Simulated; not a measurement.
# Zr3O: the cost of one run

Computed with an electronic-structure code (DFT PBE, scalar-relativistic, plane waves, PAW, unless a step's input says otherwise).

2 further runs of the same task are left out: 1 that didn't finish, 1 set aside as unsound or not needed.

## (1) The structure to begin with

Symmetry: Immm, No. 71, orthorhombic system. Conventional cell: a = 3.286 Å, b = 4.628 Å, c = 9.499 Å, α = 90.00°, β = 90.00°, γ = 90.00°. Around Zr (site symmetry mm2) lie 2 O at 2.25 Å. Around Zr (site symmetry mmm) lie 2 O at 2.31 Å. O (site symmetry mmm) is surrounded by 6 Zr at 2.25 to 2.31 Å.

As a file:

```cif
data_structure
_symmetry_space_group_name_H-M 'P 1'
_symmetry_Int_Tables_number 1
_cell_length_a 5.5328
_cell_length_b 5.5328
_cell_length_c 5.5328
_cell_angle_alpha 145.452
_cell_angle_beta 130.559
_cell_angle_gamma 61.714
_cell_volume 72.22
loop_
_atom_site_label
_atom_site_type_symbol
_atom_site_fract_x
_atom_site_fract_y
_atom_site_fract_z
_atom_site_occupancy
Zr1 Zr 0.66251 0.16251 0.50000 1
Zr2 Zr 0.33749 0.83749 0.50000 1
Zr3 Zr 0.00000 0.50000 0.50000 1
O1 O 0.50000 0.50000 0.00000 1
```

It is the end of an earlier relaxation with the same method, from a generated guess; it is a trial structure. At a tolerance of 0.05 Å it has space group Immm (No. 71); it has 18.06 Å³/atom, an uncorrected energy of -1.33 eV/atom over the elements.

## (2) Bands, states and charges

input.yaml

```yaml
crystal:
  lattice:
    - [-1.6429474015, 2.3137954239, 4.7496718751]
    - [1.6429474015, -2.3137954239, 4.7496718751]
    - [1.6429474015, 2.3137954239, -4.7496718751]
  atoms:
    - { symbol: Zr, position: [0.6625141413, 0.1625141413, 0.5] }
    - { symbol: Zr, position: [0.3374858587, 0.8374858587, 0.5] }
    - { symbol: Zr, position: [0.0, 0.5, 0.5] }
    - { symbol: O, position: [0.5, 0.5, 0.0] }
basis:
  ecutwfc: 420
kpoints:
  mp_grid: { grid: [18, 18, 18] }
  band_path:
    path:
      - [[0.0, 0.0, 0.0], [0.5, 0.5, -0.5], [0.27991301, 0.72008699, -0.27991301]]
      - [[-0.27991301, 0.27991301, 0.27991301], [0.0, 0.0, 0.0], [0.30932841, -0.30932841, 0.30932841]]
      - [[0.69067159, 0.30932841, -0.30932841], [0.5, 0.5, -0.5]]
      - [[0.0, 0.0, 0.0], [0.0, 0.5, 0.0], [0.25, 0.25, 0.25], [0.5, 0.0, 0.0], [0.0, 0.0, 0.0], [0.0, 0.0, 0.5], [0.25, 0.25, 0.25]]
    npoints: 14
hamiltonian:
  xc: pbe
scf:
  occupations: { method: gaussian, width: 0.1 }
  n_extra_bands: 10
output:
  forces: true
  stress: true
  eigenvalues: true
  populations: true
  dos: { projected: true, de: 0.02, nscf_kmesh: { grid: [22, 22, 22] } }
  bader: true
  write_density: true
  write_potential: true
  elf: true
  volumetric_format: npy
```

Launch:

```sh
$ dft run input.yaml --threads 1 --pin off --max-ram 2560MiB --backend cpu --events-out ev --progress --plain --runs-dir out
```

Q: Estimate wall time and peak memory on 1 thread of Arm Neoverse V2, shared host.

About 4 min, with a peak of 2.2 GiB.
